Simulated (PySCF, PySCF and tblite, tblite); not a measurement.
# C₅H₁₀O₂: a path driven as rotation about a bond, and NMR exchange, part 2 of 2

PySCF and tblite. Atoms count from 0. The steps go on from the part before.

## (7) Shieldings, saddle of leg 1: PBE/pcSseg-1

What the job is given:

```
{"job": {"kind": "nmr", "xc": "PBE", "basis": "pcSseg-1", "pop": false}, "charge": 0, "multiplicity": 1}
C      2.274803     0.233714    -0.613143
O      1.313289    -0.791760    -0.639921
C      0.182344    -0.694891     0.204151
C     -1.133348    -0.758653    -0.603480
C     -2.073335     0.199533     0.148117
O     -1.394923     0.596974     1.326823
C     -0.022350     0.590630     1.025768
H      3.099230    -0.135424    -1.221997
H      2.638495     0.432983     0.399913
H      1.904337     1.166477    -1.053533
H      0.226730    -1.545497     0.899925
H     -0.945062    -0.422440    -1.622121
H     -1.525283    -1.771610    -0.641809
H     -3.009954    -0.266344     0.456671
H     -2.300977     1.083731    -0.463588
H      0.525839     0.605479     1.967544
H      0.240164     1.477098     0.430679
```

Output:

```text
coarse grid: 13808 points
cycle   1  E = -346.2641483464  dE =  7.545e-01  |g| = 8.387e-01  |ddm| = 3.594e+00
cycle   2  E = -345.9315563247  dE =  3.326e-01  |g| = 1.560e+00  |ddm| = 2.658e+00
cycle   3  E = -346.3970805086  dE = -4.655e-01  |g| = 1.781e-01  |ddm| = 1.998e+00
cycle   4  E = -346.4024395228  dE = -5.359e-03  |g| = 7.383e-02  |ddm| = 1.648e-01
cycle   5  E = -346.4036781649  dE = -1.239e-03  |g| = 1.386e-02  |ddm| = 6.840e-02
cycle   6  E = -346.4037102336  dE = -3.207e-05  |g| = 6.133e-03  |ddm| = 1.484e-02
cycle   7  E = -346.4037172684  dE = -7.035e-06  |g| = 1.325e-03  |ddm| = 5.235e-03
final grid: 132176 points
cycle   8  E = -346.4918786359  dE = -5.939e-06  |g| = 2.530e-02  |ddm| = 3.893e-02
cycle   9  E = -346.4915451555  dE =  3.335e-04  |g| = 4.973e-02  |ddm| = 4.639e-02
cycle  10  E = -346.4919958678  dE = -4.507e-04  |g| = 3.360e-03  |ddm| = 3.335e-02
cycle  11  E = -346.4919984185  dE = -2.551e-06  |g| = 5.067e-04  |ddm| = 3.706e-03
cycle  12  E = -346.4919984735  dE = -5.497e-08  |g| = 9.734e-05  |ddm| = 5.205e-04
cycle  13  E = -346.4919984747  dE = -1.226e-09  |g| = 6.051e-05  |ddm| = 1.355e-04
cycle  14  E = -346.4919984754  dE = -6.851e-10  |g| = 9.898e-06  |ddm| = 6.053e-05
converged SCF energy = -346.4919984754

GIAO shielding tensors (ppm)
atom      isotropic    diamagn.    paramagn.     s11        s22        s33       span
  0 C      125.344     244.569    -119.225     96.942    101.225    177.865     80.923
  1 O      311.586     394.888     -83.302    271.819    298.512    364.428     92.609
  2 C       96.375     246.387    -150.011     53.182     90.708    145.236     92.054
  3 C      142.574     251.647    -109.074    104.181    152.842    170.698     66.516
  4 C      110.095     245.847    -135.752     68.028     95.827    166.431     98.402
  5 O      272.395     395.804    -123.409    183.290    282.123    351.771    168.481
  6 C      110.121     249.394    -139.273     75.119     96.637    158.607     83.488
  7 H       27.941      28.015      -0.074     24.032     25.596     34.193     10.161
  8 H       28.348      29.484      -1.137     24.860     25.809     34.374      9.514
  9 H       27.694      30.329      -2.636     23.781     25.625     33.675      9.895
 10 H       26.794      31.247      -4.453     23.156     27.103     30.122      6.966
 11 H       29.890      31.794      -1.905     26.729     28.604     34.336      7.607
 12 H       29.226      30.653      -1.427     25.559     27.683     34.436      8.878
 13 H       27.432      28.280      -0.847     23.207     26.168     32.922      9.715
 14 H       27.508      29.336      -1.828     22.661     26.858     33.004     10.343
 15 H       27.348      30.549      -3.201     23.231     27.206     31.609      8.379
 16 H       27.644      32.144      -4.500     22.594     28.011     32.327      9.733
```

It took 29 s on 1 thread of Arm Neoverse V1, shared host; peak memory 0.59 GiB.

Key values: HOMO -5.62 eV, LUMO 0.39 eV; dipole 0.92 D.

## (8) Shieldings, end: PBE/pcSseg-1

What the job is given:

```
{"job": {"kind": "nmr", "xc": "PBE", "basis": "pcSseg-1", "pop": false}, "charge": 0, "multiplicity": 1}
C      1.717009     0.439397    -0.985253
O      1.538021    -0.691426    -0.163728
C      0.286263    -0.861075     0.462809
C     -0.941162    -0.830553    -0.470183
C     -1.580229     0.522036    -0.152615
O     -1.331329     0.736704     1.220330
C     -0.049873     0.223785     1.518974
H      2.763312     0.415804    -1.284865
H      1.520959     1.377327    -0.456363
H      1.090483     0.399684    -1.883000
H      0.389619    -1.839942     0.938302
H     -0.664090    -0.940035    -1.515538
H     -1.621691    -1.636973    -0.201081
H     -2.661162     0.539758    -0.295578
H     -1.125841     1.323254    -0.754742
H     -0.084197    -0.180907     2.531757
H      0.703956     1.021588     1.490659
```

Output:

```text
coarse grid: 13808 points
cycle   1  E = -346.2691281999  dE =  7.543e-01  |g| = 8.414e-01  |ddm| = 3.558e+00
cycle   2  E = -345.9180143607  dE =  3.511e-01  |g| = 1.589e+00  |ddm| = 2.779e+00
cycle   3  E = -346.4024140246  dE = -4.844e-01  |g| = 1.877e-01  |ddm| = 2.125e+00
cycle   4  E = -346.4084928043  dE = -6.079e-03  |g| = 7.541e-02  |ddm| = 1.749e-01
cycle   5  E = -346.4097737489  dE = -1.281e-03  |g| = 1.528e-02  |ddm| = 7.288e-02
cycle   6  E = -346.4098190694  dE = -4.532e-05  |g| = 3.827e-03  |ddm| = 1.577e-02
cycle   7  E = -346.4098220974  dE = -3.028e-06  |g| = 1.287e-03  |ddm| = 3.828e-03
final grid: 132176 points
cycle   8  E = -346.4980229585  dE = -2.641e-06  |g| = 2.570e-02  |ddm| = 4.294e-02
cycle   9  E = -346.4976718937  dE =  3.511e-04  |g| = 5.092e-02  |ddm| = 4.796e-02
cycle  10  E = -346.4981440888  dE = -4.722e-04  |g| = 3.664e-03  |ddm| = 3.491e-02
cycle  11  E = -346.4981471236  dE = -3.035e-06  |g| = 5.262e-04  |ddm| = 4.064e-03
cycle  12  E = -346.4981471817  dE = -5.817e-08  |g| = 1.018e-04  |ddm| = 6.006e-04
cycle  13  E = -346.4981471835  dE = -1.765e-09  |g| = 4.785e-05  |ddm| = 1.329e-04
cycle  14  E = -346.4981471839  dE = -3.845e-10  |g| = 1.420e-05  |ddm| = 4.501e-05
converged SCF energy = -346.4981471839

GIAO shielding tensors (ppm)
atom      isotropic    diamagn.    paramagn.     s11        s22        s33       span
  0 C      131.095     246.486    -115.391    106.124    110.291    176.871     70.747
  1 O      290.130     393.636    -103.506    224.173    287.297    358.919    134.746
  2 C       96.199     247.033    -150.834     59.083     97.408    132.105     73.022
  3 C      149.076     251.038    -101.963    120.543    159.992    166.692     46.149
  4 C      107.357     247.220    -139.862     66.867     96.877    158.328     91.461
  5 O      263.180     395.174    -131.994    171.338    253.188    365.016    193.678
  6 C      108.487     247.661    -139.174     62.805     96.268    166.387    103.583
  7 H       28.085      28.566      -0.481     23.850     26.084     34.320     10.470
  8 H       28.183      30.863      -2.680     24.508     26.693     33.348      8.840
  9 H       28.297      30.751      -2.453     24.385     26.838     33.669      9.284
 10 H       26.597      30.943      -4.346     22.834     25.996     30.961      8.127
 11 H       29.407      31.586      -2.179     25.577     28.498     34.146      8.570
 12 H       29.774      30.664      -0.891     24.759     27.774     36.788     12.030
 13 H       27.450      28.858      -1.407     23.274     26.051     33.026      9.752
 14 H       27.770      31.004      -3.234     24.011     26.759     32.541      8.531
 15 H       27.356      29.450      -2.095     23.144     26.262     32.661      9.517
 16 H       27.348      30.659      -3.311     24.011     26.777     31.255      7.244
```

It took 30 s on 1 thread of Arm Neoverse V1, shared host; peak memory 0.59 GiB.

Key values: HOMO -5.62 eV, LUMO 0.43 eV; dipole 1.18 D.

## (9) Barriers, rates and exchange

What the job is given:

```
{"job": {"smiles": "COC1CCOC1", "charge": 0, "mult": 1, "motion": "rotation", "what": "single bond", "atoms": [2, 1], "drives": [{"terms": [["t", [3, 2, 1, 0], 0.3333333333333333], ["t", [6, 2, 1, 0], 0.3333333333333333], ["t", [10, 2, 1, 0], 0.3333333333333333]], "by": -120, "n": 8}], "study": "path", "level": {"kind": "nmr", "xc": "PBE", "basis": "pcSseg-1"}, "fields": [80, 100, 700], "first": 2, "seed": 68, "kind": "path"}, "charge": 0, "multiplicity": 1}
C      2.376095     0.140525    -0.596728
O      1.042273    -0.099497    -0.966718
C      0.200691    -0.448856     0.107825
C     -1.158367    -0.914865    -0.441126
C     -2.127370     0.170856     0.043101
O     -1.560424     0.674775     1.233075
C     -0.175929     0.761367     1.002753
H      2.918813     0.333756    -1.519913
H      2.809152    -0.733714    -0.094528
H      2.467018     1.007502     0.067259
H      0.682816    -1.236367     0.706217
H     -1.116268    -0.980568    -1.525239
H     -1.426457    -1.885314    -0.028346
H     -3.122491    -0.202998     0.281899
H     -2.206085     0.972405    -0.705165
H      0.324338     0.767941     1.971439
H      0.065198     1.685084     0.454286
```

Output:

```text
stationary points (kcal/mol above the start)
  n  kind          group   xTB      DFT    lowest mode
  0  minimum      C1       0.00     0.00      55.2
  1  saddle       C1       4.58     6.13    -126.6
  2  minimum      C1       1.46     1.87      71.6

GFN2-xTB energies: T/K, barrier G, reaction G (kcal/mol), k forward, k back (1/s)
 150.00     4.57     1.64    6.8e+05   1.65e+08
 200.00     4.66     1.66   3.34e+07   2.18e+09
 250.00     4.77     1.68   3.51e+08   1.04e+10
 298.15     4.89     1.71   1.62e+09   2.88e+10
 350.00     5.03     1.73   5.27e+09   6.32e+10
 400.00     5.18     1.75   1.24e+10   1.12e+11
 500.00     5.50     1.78   4.12e+10   2.48e+11

PBE/pcSseg-1 + D3(BJ) energies: T/K, barrier G, reaction G (kcal/mol), k forward, k back (1/s)
 150.00     6.13     2.05   3.68e+03   3.58e+06
 200.00     6.22     2.07   6.67e+05   1.23e+08
 250.00     6.33     2.10   1.53e+07   1.05e+09
 298.15     6.45     2.12   1.17e+08    4.2e+09
 350.00     6.59     2.14   5.63e+08   1.23e+10
 400.00     6.73     2.16   1.75e+09   2.66e+10
 500.00     7.05     2.20    8.6e+09   7.86e+10
```

Barriers by level (kcal/mol; entropies in cal/(mol K)). Zero-point and thermal terms come from xTB in every row. ΔG‡ leaves symmetry out; the rate counts one path; effective ΔG‡, where given, is the barrier that would give that rate by Eyring's equation alone:

```
                level   ΔE‡  with zero-point   ΔH‡   ΔS‡  ΔG‡ (298 K)  ΔE of reaction  k at 298 K (1/s)  effective ΔG‡
             GFN2-xTB  4.58             4.45  4.02  -2.9         4.89            1.46           1.6e+09           4.89
PBE/pcSseg-1 + D3(BJ)  6.13             6.01  5.57  -2.9         6.45            1.87           1.2e+08           6.45
```

Sites that the driver pairs across this motion, and where their lines would merge (no couplings; faster rotations or exchange between molecules can average them sooner):

```
nucleus        sites: shielding (ppm)  proton frequency (MHz)  spread (Hz)  coalescence (K)  lines at 298 K
    17O    O1: 269.7; O1 (end): 290.1                     700         1936        not given               –
    13C    C0: 120.7; C0 (end): 131.1                     700         1839        not given               –
    13C    C6: 100.5; C6 (end): 108.5                     700         1412        not given               –
    13C    C3: 142.5; C3 (end): 149.1                     700         1158        not given               –
     1H  H10: 27.59; H10 (end): 26.60                     700          692        not given               –
    13C      C2: 93.1; C2 (end): 96.2                     700          543        not given               –
    17O    O5: 258.2; O5 (end): 263.2                     700          468        not given               –
     1H  H16: 27.93; H16 (end): 27.35                     700          405        not given               –
```

A dash: the driver gave no coalescence for this row (it judged the minor form too scarce).

Rows that set an atom against itself at the end compare its shielding in the two forms.

Lines of quadrupolar nuclei are broad, so their coalescence could hardly be seen.

## (10) Summary of results

This closing draws on all 2 parts.

| quantity | value |
| --- | --- |
| barrier (PBE/pcSseg-1 + D3(BJ)) | ΔE‡ 6.1, ΔG‡(298 K) 6.5 kcal/mol |
| barrier (GFN2-xTB) | ΔE‡ 4.6 kcal/mol |
| rate at 298 K | 1.2e+08 s⁻¹ |
| end of the path | 1.9 kcal/mol from the start |

DFT puts the top 6.1 kcal/mol above the start (xTB: 4.6); the rate from the DFT barrier is 1.2e+08 s⁻¹ at 298 K. An error of 1.4 kcal/mol changes that rate tenfold.
